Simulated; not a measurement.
# ZrSi2O6: what a guessed cell relaxes into

The task: take a trial cell of ZrSi2O6 to zero force and stress.

Program: an electronic-structure code. Level of theory: DFT PBE, scalar-relativistic, plane waves, PAW. These are calculated values, not measurements.

1 further run of the same task is left out (it didn't finish).

## (1) The structure to begin with

Symmetry: I4/mmm, No. 139, tetragonal system. The conventional cell has a = 3.633 Å, b = 3.633 Å, c = 15.412 Å, α = 90.00°, β = 90.00°, γ = 90.00°. Around Zr (site symmetry 4/mmm) lie 8 O at 2.22 Å. Si (site symmetry 4mm) is surrounded by 8 O at 2.22 Å. Around O (site symmetry -4m2) lie 4 Si at 2.22 Å. O (site symmetry 2mm) has 2 Zr at 2.22 Å and 2 Si at 2.22 Å as nearest neighbours.

Coordinates:

```
CELL_PARAMETERS angstrom
-1.81629 1.81629 7.70586
1.81629 -1.81629 7.70586
1.81629 1.81629 -7.70586
ATOMIC_POSITIONS crystal
Zr 0.00000 0.00000 0.00000
Si 0.66667 0.66667 0.00000
Si 0.33333 0.33333 0.00000
O 0.75000 0.25000 0.50000
O 0.41667 0.91667 0.50000
O 0.08333 0.58333 0.50000
O 0.91667 0.41667 0.50000
O 0.58333 0.08333 0.50000
O 0.25000 0.75000 0.50000
```

The start is an ordering of an alloy on its end members' structure types: elements ordered on the sites of the ZrO2 type, Zr/Si on Zr (I4/mmm, No. 139).

## (2) The guess as it stands, on a coarse mesh

Contents of input.yaml:

```yaml
crystal:
  lattice:
    - [-1.81628844, 1.81628844, 7.70585923]
    - [1.81628844, -1.81628844, 7.70585923]
    - [1.81628844, 1.81628844, -7.70585923]
  atoms:
    - { symbol: Zr, position: [0.0, 0.0, 0.0] }
    - { symbol: Si, position: [0.66666667, 0.66666667, 0.0] }
    - { symbol: Si, position: [0.33333333, 0.33333333, 0.0] }
    - { symbol: O, position: [0.75, 0.25, 0.5] }
    - { symbol: O, position: [0.41666667, 0.91666667, 0.5] }
    - { symbol: O, position: [0.08333333, 0.58333333, 0.5] }
    - { symbol: O, position: [0.91666667, 0.41666667, 0.5] }
    - { symbol: O, position: [0.58333333, 0.08333333, 0.5] }
    - { symbol: O, position: [0.25, 0.75, 0.5] }
basis:
  ecutwfc: 420
kpoints:
  mp_grid: { grid: [6, 6, 6] }
hamiltonian:
  xc: pbe
scf:
  occupations: { method: gaussian, width: 0.1 }
  lower_state_search: "off"
output:
  forces: true
  stress: true
  eigenvalues: true
```

Command:

```bash
$ dft run input.yaml --threads 1 --pin off --max-ram 2560MiB --backend cpu --events-out ev --progress --plain --runs-dir out
```

Output (excerpt; [...] marks lines left out):

```text
[...]
SCF converged after 8 iterations
Free energy (F): -8860.513588 eV
[...]
E sigma→0 (E₀):  -8860.512470 eV
Entropy (-TS):   -0.002237 eV (-0.249 meV/atom)
Fermi energy:    8.032307 eV
[...]
--- Forces (eV/Å), atoms counted from 1 ---
  atom   1  Zr    -0.00000000     0.00000000     0.00000000
  atom   2  Si    -0.00000000    -0.00000000     0.08184129
  atom   3  Si     0.00000000     0.00000000    -0.08184129
  atom   4  O      0.00000000     0.00000000     0.00000000
  atom   5  O      0.00000000    -0.00000000    -1.41402217
  atom   6  O      0.00000000     0.00000000     1.41402217
  atom   7  O     -0.00000000     0.00000000    -1.41402217
  atom   8  O     -0.00000000    -0.00000000     1.41402217
[...]
--- Stress (GPa, compression-positive) ---
      -27.163885       0.000000      -0.000000
        0.000000     -27.163885      -0.000000
        0.000000       0.000000     -28.842324
  P = ⅓ Tr σ = -27.7234 GPa (-277.234 kbar)
--- Band table (eV; the first three rows and the last of 30) ---
[...]
```

Run time: 12 s. Hardware: 1 thread of AMD EPYC (Zen 3), shared host; peak memory 0.42 GiB.

Read-out: pressure -27.7 GPa, largest force 1.41 eV/Å, gap on this mesh none (metal). A guess like this is first relaxed loosely on the coarse mesh.

## (3) Rough relaxation on the coarse mesh

input.yaml: that of step 2 with these lines changed.

```diff
@@ -28 +28,6 @@
   eigenvalues: true
+relax:
+  adjacent_minimum: "off"
+  f_tol: 0.04
+  max_steps: 70
+  cell: { stress_tol: 0.4 }
```

Command:

```bash
$ dft run input.yaml --threads 1 --pin off --max-ram 2560MiB --backend cpu --events-out ev --progress --plain --runs-dir out
```

Output:

```text
Warning: RAYON_NUM_THREADS=1 ignored (pool sized by the plan → 1); use --threads N
basis.fft_grid_basis auto: the FFT boxes are laid along the combinations [[1, 0, 1], [0, 1, 1], [0, 0, 1]] of the cell's own vectors, 3.633, 3.633 and 8.123 Å long. The dense box has 25×25×60 points. Along the cell's own vectors, as sized, it would have 60×60×60, 5.76 times as many. Of the 16 symmetry operations that the crystal satisfies within crystal.symmetry.tolerance (time reversal apart; of a slab, those that keep its plane) the dense box along the cell's own vectors carries 16, and the one as laid loses 12 of those. basis.fft_grid_basis: typed keeps the cell's own vectors: state it where this run's energies or levels are differenced outside the engine with another run's, or held beside a run that keeps those vectors.
Engine: dft, x86_64-unknown-linux-gnu
Pseudopotentials: kind: paw
Pseudopotential: Zr, paw, valence charge 12, recommended cutoff 420 eV (normal), Zr.paw
Pseudopotential: Si, paw, valence charge 4, recommended cutoff 420 eV (normal), Si.paw
Pseudopotential: O, paw, valence charge 6, recommended cutoff 420 eV (normal), O.paw
Functional definition: PBE
  parameter kappa = 0.804
  parameter beta = 0.06672455060314922
  exchange = pbe_x(kappa = kappa, mu = beta*pi^2/3)
  correlation = pbe_c(beta = beta)
Crystal: 9 atoms, lattice volume = 101.684 Å³
Basis set: ecut = 420 eV, 1933 PW (Γ), FFT grids on a1+a3, a2+a3, a3, exchange–correlation on 50×50×120 points (8 copies of the dense FFT grid, shifted against one another)
Bands: 37, of which v1, the nominal top of the filled ones, is band 28 counted from 1 (27 counted from 0)
Symmetry: 16 space group operations
Space group: I4/mmm (ITA 139), of the structure as read, at distance tolerance 4.7e-5 Å
k-points: 30 of 216
Non-local potential: Zr, projectors of the file, l = 0: 3, l = 1: 2, l = 2: 2, l = 3: 2
Non-local potential: Si, projectors of the file, l = 0: 2, l = 1: 2, l = 2: 2
Non-local potential: O, projectors of the file, l = 0: 2, l = 1: 2, l = 2: 1
PAW form: soft (Blöchl's): semilocal exchange-correlation on the pseudo side does not see the compensation charge
PAW one-centre angular grid: Zr, 590 points (default); XC on 64 Gauss nodes
PAW one-centre angular grid: Si, 110 points (default); XC on 64 Gauss nodes
PAW one-centre angular grid: O, 110 points (default); XC on 64 Gauss nodes
Initial density: superposition of atomic densities (neutral atoms: chi_scale 0, normalization atom), corrected by the library's trained network
Initial wavefunctions: pseudopotential atomic-orbital guess
Functional: x = pbe(κ = 0.804, μ = 0.2195149727645171), c = pbe(β = 0.06672455060314922)
SCF iter   1: F=—  HF=-8860.528574 eV  |F-HF|=—  |Δ(HF+E_count)|=         —  Δρ=6.80e-3  dr2=8.28e-2  ethr=1.77e-3  ⟨swp⟩=5.4  Hψ=4656  notcnv=0  defer=25
preconditioner: auto → LDOS  [insulator: Δε(μ)=0.235 eV  Ē_g=13.646 eV  σ=0.100 eV  W_gap=0.56  n_scr=26 (ndim 8)  ℏωp=27.1 eV  f_vac=0.024  D(μ)=0.44/eV (n_scr^D=2)  ε∞_Penn≈4.9  β→1.0]
SCF iter   2: F=—  HF=-8860.583658 eV  |F-HF|=—  |Δ(HF+E_count)|=   5.51e-2  Δρ=1.32e-2  dr2=3.50e-1  ethr=1.48e-4  ⟨swp⟩=2.1  Hψ=2315  notcnv=0  defer=122
SCF iter   3: F=—  HF=-8860.515089 eV  |F-HF|=—  |Δ(HF+E_count)|=   6.86e-2  Δρ=2.23e-3  dr2=5.64e-3  ethr=1.48e-4  ⟨swp⟩=2.0  Hψ=1919  notcnv=0  defer=122
SCF iter   4: F=—  HF=-8860.513905 eV  |F-HF|=—  |Δ(HF+E_count)|=   1.18e-3  Δρ=1.12e-3  dr2=1.15e-3  ethr=1.01e-5  ⟨swp⟩=2.1  Hψ=1826  notcnv=0  defer=79
SCF iter   5: F=—  HF=-8860.513666 eV  |F-HF|=—  |Δ(HF+E_count)|=   2.39e-4  Δρ=1.23e-4  dr2=1.39e-5  ethr=2.06e-6  ⟨swp⟩=2.1  Hψ=1480  notcnv=0  defer=79
SCF iter   6: F=—  HF=-8860.513588 eV  |F-HF|=—  |Δ(HF+E_count)|=   7.79e-5  Δρ=3.23e-5  dr2=1.49e-6  ethr=2.49e-8  ⟨swp⟩=2.0  Hψ=1645  notcnv=0  defer=79
SCF iter   7: F=—  HF=-8860.513588 eV  |F-HF|=—  |Δ(HF+E_count)|=   2.00e-7  Δρ=1.33e-5  dr2=1.64e-7  ethr=2.67e-9  ⟨swp⟩=2.0  Hψ=1678  notcnv=0  defer=79
SCF iter   8: F=-8860.513588 eV  HF=-8860.513588 eV  |F-HF|=2.40e-9  |Δ(HF+E_count)|=   2.95e-9  Δρ=2.58e-6  dr2=4.77e-9  ethr=1.79e-10  ⟨swp⟩=9.3  Hψ=4643  notcnv=0
SCF 1 converged in 8 iterations: F = -8860.513588 eV  dr2 = 4.77e-9
relax step   1: F+E_penalty+E_count = -8860.51358818 eV  Δ(F+E_penalty+E_count) = +0.000e0 eV  max|allowed force component| = 1.414e0 eV/Å  Δτ_max = 0.0000 Å  P = -27.723 GPa  Ω = 101.684 Å³  (8 SCF iters, dr2 threshold 1.00e-7 eV, accepted)
Crystal: 9 atoms, lattice volume = 88.950 Å³
Basis set: ecut = 420 eV, 1705 PW (Γ), FFT grids on a1+a3, a2+a3, a3, exchange–correlation on 50×50×120 points (8 copies of the dense FFT grid, shifted against one another)
Initial density: handed on by an earlier stage of this run
Initial wavefunctions: those handed on with the density
iter 1 solved again at ethr=1.43e-3 eV; its pass at ethr=3.10e-3 eV (dr2=7.99e-1 eV) is discarded
SCF iter   1: F=—  HF=-8862.883310 eV  |F-HF|=—  |Δ(HF+E_count)|=         —  Δρ=2.59e-2  dr2=7.87e-1  ethr=1.43e-3  ⟨swp⟩=1.4  Hψ=6056  notcnv=0
preconditioner: auto → Resta (q_TF=auto, 2.526 Å⁻¹)  ε∞=4.8  [insulator: Δε(μ)=0.364 eV  Ē_g=14.756 eV  σ=0.100 eV  W_gap=0.57  n_scr=20 (ndim 8)  ℏωp=28.9 eV  f_vac=0.004  D(μ)=0.20/eV (n_scr^D=0)  ε∞_Penn≈4.8]
SCF iter   2: F=—  HF=-8862.716608 eV  |F-HF|=—  |Δ(HF+E_count)|=   1.67e-1  Δρ=9.80e-3  dr2=1.85e-1  ethr=1.40e-3  ⟨swp⟩=3.2  Hψ=1876  notcnv=0
preconditioner: auto → Kerker (q_TF=auto, 2.526 Å⁻¹)  [metal: Δε(μ)=0.111 eV  Ē_g=14.710 eV  σ=0.100 eV  W_gap=0.45  n_scr=20 (ndim 8)  ℏωp=28.9 eV  f_vac=0.005  D(μ)=0.20/eV (n_scr^D=0)]
SCF iter   3: F=—  HF=-8862.681294 eV  |F-HF|=—  |Δ(HF+E_count)|=   3.53e-2  Δρ=3.25e-3  dr2=3.13e-2  ethr=3.30e-4  ⟨swp⟩=2.3  Hψ=1582  notcnv=0  defer=31
SCF iter   4: F=—  HF=-8862.676065 eV  |F-HF|=—  |Δ(HF+E_count)|=   5.23e-3  Δρ=1.03e-3  dr2=3.20e-3  ethr=5.59e-5  ⟨swp⟩=1.9  Hψ=1390  notcnv=0  defer=31
SCF iter   5: F=—  HF=-8862.675459 eV  |F-HF|=—  |Δ(HF+E_count)|=   6.06e-4  Δρ=2.94e-4  dr2=1.31e-4  ethr=5.71e-6  ⟨swp⟩=2.0  Hψ=1489  notcnv=0  defer=31
SCF iter   6: F=—  HF=-8862.675486 eV  |F-HF|=—  |Δ(HF+E_count)|=   2.75e-5  Δρ=1.02e-4  dr2=2.61e-5  ethr=2.34e-7  ⟨swp⟩=2.6  Hψ=1771  notcnv=0  defer=80
SCF iter   7: F=—  HF=-8862.675493 eV  |F-HF|=—  |Δ(HF+E_count)|=   6.49e-6  Δρ=4.37e-5  dr2=3.02e-6  ethr=4.67e-8  ⟨swp⟩=2.0  Hψ=1447  notcnv=0  defer=84
SCF iter   8: F=-8862.675495 eV  HF=-8862.675495 eV  |F-HF|=5.90e-8  |Δ(HF+E_count)|=   1.80e-6  Δρ=1.81e-5  dr2=3.44e-7  ethr=1.61e-9  ⟨swp⟩=10.7  Hψ=5367  notcnv=0
SCF 2 converged in 8 iterations: F = -8862.675495 eV  dr2 = 3.44e-7
relax step   2: F+E_penalty+E_count = -8862.67549471 eV  Δ(F+E_penalty+E_count) = -2.162e0 eV  max|allowed force component| = 3.766e-1 eV/Å  Δτ_max = 0.1033 Å  P = -13.525 GPa  Ω = 88.950 Å³  energy of the carried Pulay correction = +5.900e-2 eV  (8 SCF iters, dr2 threshold 9.00e-7 eV, accepted)
Crystal: 9 atoms, lattice volume = 80.095 Å³
Basis set: ecut = 420 eV, 1573 PW (Γ), FFT grids on a1+a3, a2+a3, a3, exchange–correlation on 50×50×120 points (8 copies of the dense FFT grid, shifted against one another)
iter 1 solved again at ethr=7.52e-4 eV; its pass at ethr=3.10e-3 eV (dr2=4.21e-1 eV) is discarded
SCF iter   1: F=—  HF=-8863.015236 eV  |F-HF|=—  |Δ(HF+E_count)|=         —  Δρ=2.25e-2  dr2=4.19e-1  ethr=7.52e-4  ⟨swp⟩=1.8  Hψ=6003  notcnv=0
preconditioner: auto → Resta (q_TF=auto, 2.570 Å⁻¹)  ε∞=4.8  [insulator: Δε(μ)=0.195 eV  Ē_g=15.636 eV  σ=0.100 eV  W_gap=0.83  n_scr=20 (ndim 8)  ℏωp=30.5 eV  f_vac=0.001  D(μ)=0.25/eV (n_scr^D=0)  ε∞_Penn≈4.8]
SCF iter   2: F=—  HF=-8862.914630 eV  |F-HF|=—  |Δ(HF+E_count)|=   1.01e-1  Δρ=8.29e-3  dr2=8.25e-2  ethr=7.48e-4  ⟨swp⟩=2.7  Hψ=1896  notcnv=0
SCF iter   3: F=—  HF=-8862.898320 eV  |F-HF|=—  |Δ(HF+E_count)|=   1.63e-2  Δρ=2.41e-3  dr2=6.53e-3  ethr=1.47e-4  ⟨swp⟩=2.2  Hψ=1828  notcnv=0
SCF iter   4: F=—  HF=-8862.898821 eV  |F-HF|=—  |Δ(HF+E_count)|=   5.01e-4  Δρ=4.55e-4  dr2=2.68e-4  ethr=1.17e-5  ⟨swp⟩=2.3  Hψ=1912  notcnv=0  defer=2
SCF iter   5: F=—  HF=-8862.899018 eV  |F-HF|=—  |Δ(HF+E_count)|=   1.96e-4  Δρ=1.03e-4  dr2=7.60e-6  ethr=4.79e-7  ⟨swp⟩=2.1  Hψ=1708  notcnv=0  defer=3
SCF iter   6: F=-8862.899028 eV  HF=-8862.899028 eV  |F-HF|=6.18e-8  |Δ(HF+E_count)|=   1.01e-5  Δρ=2.63e-5  dr2=3.39e-7  ethr=1.61e-9  ⟨swp⟩=10.1  Hψ=5786  notcnv=0
SCF 3 converged in 6 iterations: F = -8862.899028 eV  dr2 = 3.39e-7
relax step   3: F+E_penalty+E_count = -8862.89902785 eV  Δ(F+E_penalty+E_count) = -2.235e-1 eV  max|allowed force component| = 2.173e-1 eV/Å  Δτ_max = 0.0478 Å  P = +8.267 GPa  Ω = 80.095 Å³  energy of the carried Pulay correction = +1.049e-1 eV  (6 SCF iters, dr2 threshold 9.00e-7 eV, accepted)
[... 12 lines left out ...]
relax step   4: F+E_penalty+E_count = -8863.05295596 eV  Δ(F+E_penalty+E_count) = -1.539e-1 eV  max|allowed force component| = 6.196e-2 eV/Å  Δτ_max = 0.0118 Å  P = -0.235 GPa  Ω = 82.911 Å³  energy of the carried Pulay correction = +8.984e-2 eV  (7 SCF iters, dr2 threshold 9.00e-7 eV, accepted)
[... 9 lines left out ...]
relax step   5: F+E_penalty+E_count = -8863.05399625 eV  Δ(F+E_penalty+E_count) = -1.040e-3 eV  max|allowed force component| = 3.434e-2 eV/Å  Δτ_max = 0.0049 Å  P = -0.096 GPa  Ω = 82.812 Å³  energy of the carried Pulay correction = +9.037e-2 eV  (5 SCF iters, dr2 threshold 2.40e-7 eV, accepted)
[... 11 lines left out ...]
relax step   6: F+E_penalty+E_count = -8863.02533178 eV  Δ(F+E_penalty+E_count) = +2.866e-2 eV  max|allowed force component| = 3.255e-2 eV/Å  Δτ_max = 0.0000 Å  P = -0.946 GPa  Ω = 82.812 Å³  stress off target by 9.60e-1 GPa  SCF on the basis re-selected at this cell (its energy is not comparable with the rows above)  (6 SCF iters)
[... 11 lines left out ...]
relax step   7: F+E_penalty+E_count = -8863.02797954 eV  Δ(F+E_penalty+E_count) = -2.648e-3 eV  max|allowed force component| = 7.614e-3 eV/Å  Δτ_max = 0.0006 Å  P = +0.187 GPa  Ω = 82.447 Å³  energy of the carried Pulay correction = +1.787e-3 eV  (5 SCF iters, dr2 threshold 9.00e-7 eV, accepted)
[... 7 lines left out ...]
relax step   8: F+E_penalty+E_count = -8863.02778383 eV  Δ(F+E_penalty+E_count) = +1.957e-4 eV  max|allowed force component| = 1.045e-3 eV/Å  Δτ_max = 0.0001 Å  P = +0.003 GPa  Ω = 82.506 Å³  energy of the carried Pulay correction = +1.502e-3 eV  (3 SCF iters, dr2 threshold 6.42e-7 eV, accepted)
iter 1 solved again at ethr=4.12e-8 eV; its pass at ethr=3.10e-3 eV (dr2=2.31e-5 eV) is discarded
SCF iter   1: F=—  HF=-8863.025969 eV  |F-HF|=—  |Δ(HF+E_count)|=         —  Δρ=5.38e-5  dr2=1.01e-6  ethr=4.12e-8  ⟨swp⟩=3.0  Hψ=8015  notcnv=0
preconditioner: auto → Resta (q_TF=auto, 2.558 Å⁻¹)  ε∞=4.8  [insulator: Δε(μ)=0.342 eV  Ē_g=15.373 eV  σ=0.100 eV  W_gap=0.98  n_scr=20 (ndim 8)  ℏωp=30.0 eV  f_vac=0.012  D(μ)=0.01/eV (n_scr^D=0)  ε∞_Penn≈4.8]
SCF iter   2: F=—  HF=-8863.026028 eV  |F-HF|=—  |Δ(HF+E_count)|=   5.86e-5  Δρ=2.60e-5  dr2=2.47e-7  ethr=1.80e-9  ⟨swp⟩=2.0  Hψ=1827  notcnv=0
SCF iter   3: F=—  HF=-8863.026028 eV  |F-HF|=—  |Δ(HF+E_count)|=   1.03e-7  Δρ=1.04e-5  dr2=5.28e-8  ethr=4.41e-10  ⟨swp⟩=2.1  Hψ=1607  notcnv=0
SCF iter   4: F=-8863.026028 eV  HF=-8863.026028 eV  |F-HF|=2.31e-9  |Δ(HF+E_count)|=   2.06e-8  Δρ=2.10e-6  dr2=3.57e-9  ethr=1.03e-11  ⟨swp⟩=4.0  Hψ=4868  notcnv=0
SCF 9 converged in 4 iterations: F = -8863.026028 eV  dr2 = 3.57e-9
relax step   9: F+E_penalty+E_count = -8863.02602772 eV  Δ(F+E_penalty+E_count) = +1.756e-3 eV  max|allowed force component| = 1.671e-3 eV/Å  Δτ_max = 0.0000 Å  P = -0.026 GPa  Ω = 82.506 Å³  stress off target by 3.06e-2 GPa  SCF on the basis re-selected at this cell (its energy is not comparable with the rows above)  (4 SCF iters)
basis re-selected at this cell: Δ(F+E_penalty+E_count) = +1.756e-3 eV, ΔP = -0.029 GPa vs the last step (what re-selecting the basis moved, of the pressure what is left beyond the Pulay correction that the steps carried, after the strain that the cell walked since its last selection, with what the two solves' SCF thresholds leave and, on support functions, any second-order correction that the steps lacked; it is no measure of the basis error at this ecutwfc). This SCF's stress stands 3.06e-2 GPa from its target on what of the cell is left free (relax.cell.stress_tol is 4.00e-1 GPa) and its largest allowed force component is 1.67e-3 eV/Å (relax.f_tol is 4.00e-2 eV/Å): within both
SCF converged after 4 iterations
Free energy (F): -8863.026028 eV
Harris-Foulkes:  -8863.026028 eV  (|F-HF|=2.31e-9)
Internal energy: -8863.025971 eV  (E = F + TS)
E sigma→0 (E₀):  -8863.025999 eV
Entropy (-TS):   -0.000057 eV (-0.006 meV/atom)
Fermi energy:    11.647971 eV
--- Per-component energies (eV) ---
  E_band       = 22.826971
  E_kinetic    = 1488.762590
  E_local      = -2474.016411  (includes V_loc(G=0)·N_el)
  E_nonlocal   = 403.530569
  E_hartree    = 880.332924
  E_xc         = -720.495100
  E_vxc        = -858.199046  (∫ρ·V_xc dr)
  E_paw        = -4926.203200  (= ΣΔE_a)
  E_vpaw       = -297.932765  (= ΣTr[D̂ρ^β])
  E_aug_tail   = 0.014902  (compensation charges beyond the density's cutoff)
  E_ewald      = -3514.952246
  E_smearing   = -0.000057  (= −TS)
  E_closure    = -0.000000  (closes the sum)
  Σ components = -8863.026028   (vs F -8863.026028, Δ=0.00e0)
--- Forces (eV/Å), atoms counted from 1 ---
  atom   1  Zr    -0.00000000     0.00000000     0.00000000
  atom   2  Si     0.00000000     0.00000000     0.00167099
  atom   3  Si     0.00000000     0.00000000    -0.00167099
  atom   4  O     -0.00000000    -0.00000000     0.00000000
  atom   5  O     -0.00000000    -0.00000000     0.00048455
  atom   6  O      0.00000000     0.00000000    -0.00048455
  atom   7  O     -0.00000000     0.00000000     0.00048455
  atom   8  O      0.00000000     0.00000000    -0.00048455
  atom   9  O      0.00000000    -0.00000000     0.00000000
  max |Σ_I F_I| component: 1.08e-18 eV/Å
--- Stress (GPa, compression-positive) ---
       -0.023310       0.000000       0.000000
        0.000000      -0.023310       0.000000
       -0.000000      -0.000000      -0.030621
  P = ⅓ Tr σ = -0.0257 GPa (-0.257 kbar)
--- Band table (eV; the first three rows and the last of 30) ---
  k-point 0: bands = ["-36.8850", "-15.3294", "-14.8739", "-14.8739", "-9.5010", "-7.5558", "-7.2814", "-5.7423", "-5.5635", "-4.4657", "3.3215", "4.5323", "4.5323", "4.9098", "5.9676", "6.1293", "6.1293", "6.1656", "6.1656", "9.5452", "9.8857", "9.8857", "9.9070", "9.9070", "9.9654", "10.0108", "10.8321", "10.8321", "11.8005", "13.5141", "15.1764", "15.3369", "16.9223", "17.4056", "18.7011", "18.7438", "18.7438"]
  k-point 1: bands = ["-36.8676", "-15.2187", "-15.0555", "-15.0363", "-9.0316", "-7.1750", "-7.0964", "-6.2558", "-5.6651", "-4.9139", "3.1790", "4.1981", "4.6690", "5.5331", "5.6931", "5.8688", "5.9784", "7.2969", "7.4615", "7.6052", "8.3037", "8.9610", "8.9783", "9.5787", "10.2446", "10.3351", "10.3370", "10.9671", "13.2659", "14.8287", "14.9324", "16.2060", "18.1593", "18.2260", "18.2601", "18.4033", "18.8445"]
  k-point 2: bands = ["-36.8328", "-15.3603", "-15.3438", "-14.9971", "-7.9298", "-7.0851", "-6.8854", "-6.0677", "-5.8730", "-5.6553", "2.1006", "2.4937", "4.6836", "4.7221", "4.8930", "5.4793", "6.3871", "6.9670", "7.2352", "8.0334", "8.8285", "9.2473", "9.8290", "9.9669", "10.2429", "10.6725", "10.9071", "11.0673", "12.9360", "15.6684", "15.8200", "16.8277", "18.0904", "18.2489", "18.6275", "19.0605", "20.7942"]
  k-point 29: bands = ["-36.8850", "-15.3317", "-14.8739", "-14.8739", "-9.2351", "-8.4088", "-6.6258", "-5.9687", "-5.0354", "-4.7905", "2.5000", "4.8269", "4.8269", "5.2049", "5.2049", "6.9014", "6.9014", "6.9310", "6.9800", "7.3874", "7.8898", "9.4484", "9.4484", "10.4451", "10.4451", "10.6495", "10.6495", "11.4159", "12.7739", "13.5589", "14.8872", "15.3380", "16.8096", "17.3073", "17.7369", "17.7369", "18.4535"]
--- Relaxed structure (7 steps of the walk, 7 accepted, 2 SCFs on fresh bases) ---
  F+E_penalty+E_count = -8863.02602772 eV   max|allowed force component| = 1.671e-3 eV/Å   (the final SCF, on the basis selected at the relaxed cell)
  cell:  # Å, volume = 82.5064 Å³
    - [-1.6864006624690173, 1.6864006624690173, 7.252807785556564]
    - [1.6864006624690173, -1.6864006624690173, 7.252807785556564]
    - [1.6864006624690173, 1.6864006624690173, -7.252807785556564]
  atoms:
    - { symbol: Zr, position: [9.927054768460265e-20, 9.92705476846022e-20, -6.963252120340763e-34] }
    - { symbol: Si, position: [0.6706453602333243, 0.6706453602333243, 2.1439496599215884e-33] }
    - { symbol: Si, position: [0.3293546397666757, 0.3293546397666757, 8.39500533547498e-34] }
    - { symbol: O, position: [0.7499999999999999, 0.25, 0.49999999999999994] }
    - { symbol: O, position: [0.4073568762710614, 0.9073568762710614, 0.49999999999999994] }
    - { symbol: O, position: [0.09264312372893856, 0.5926431237289385, 0.49999999999999994] }
    - { symbol: O, position: [0.9073568762710614, 0.4073568762710614, 0.49999999999999994] }
    - { symbol: O, position: [0.5926431237289385, 0.09264312372893856, 0.49999999999999994] }
    - { symbol: O, position: [0.25, 0.7499999999999999, 0.49999999999999994] }
```

Run time: 1.7 min. Hardware: 1 thread of AMD EPYC (Zen 3), shared host; peak memory 0.45 GiB.

The steps of the relaxation:

| step | energy from step 1 (eV/cell) | largest force component (eV/Å) | pressure (GPa) | volume (Å³) |
| --- | --- | --- | --- | --- |
| 1 | 0.0000 | 1.4140 | -27.72 | 101.68 |
| 2 | -2.1619 | 0.3766 | -13.52 | 88.95 |
| 3 | -2.3854 | 0.2173 | 8.27 | 80.09 |
| 4 | -2.5394 | 0.0620 | -0.23 | 82.91 |
| 5 | -2.5404 | 0.0343 | -0.10 | 82.81 |
| 6 | -2.5117 | 0.0326 | -0.95 | 82.81 |
| 7 | -2.5144 | 0.0076 | 0.19 | 82.45 |
| 8 | -2.5142 | 0.0010 | 0.00 | 82.51 |
| 9 | -2.5124 | 0.0017 | -0.03 | 82.51 |

Step 1 is the start. Steps 6, 9 each repeat the geometry before them on a plane-wave basis chosen anew, so the energy can jump there without any move.

Lengths and angles in the start's conventional setting:

|  | before | after | change |
| --- | --- | --- | --- |
| a (Å) | 3.633 | 3.373 | -7.2 % |
| b (Å) | 3.633 | 3.373 | -7.2 % |
| c (Å) | 15.412 | 14.506 | -5.9 % |
| volume (Å³/atom) | 11.30 | 9.17 | -18.9 % |
| shortest distance (Å) | 2.224 | 2.031 | -8.7 % |
| space group (0.01 Å) | I4/mmm | I4/mmm | same |

Forces and stress were held to the start's 16 operations: a distortion of lower symmetry was not tested.

(Continued in part 2 of 2.)
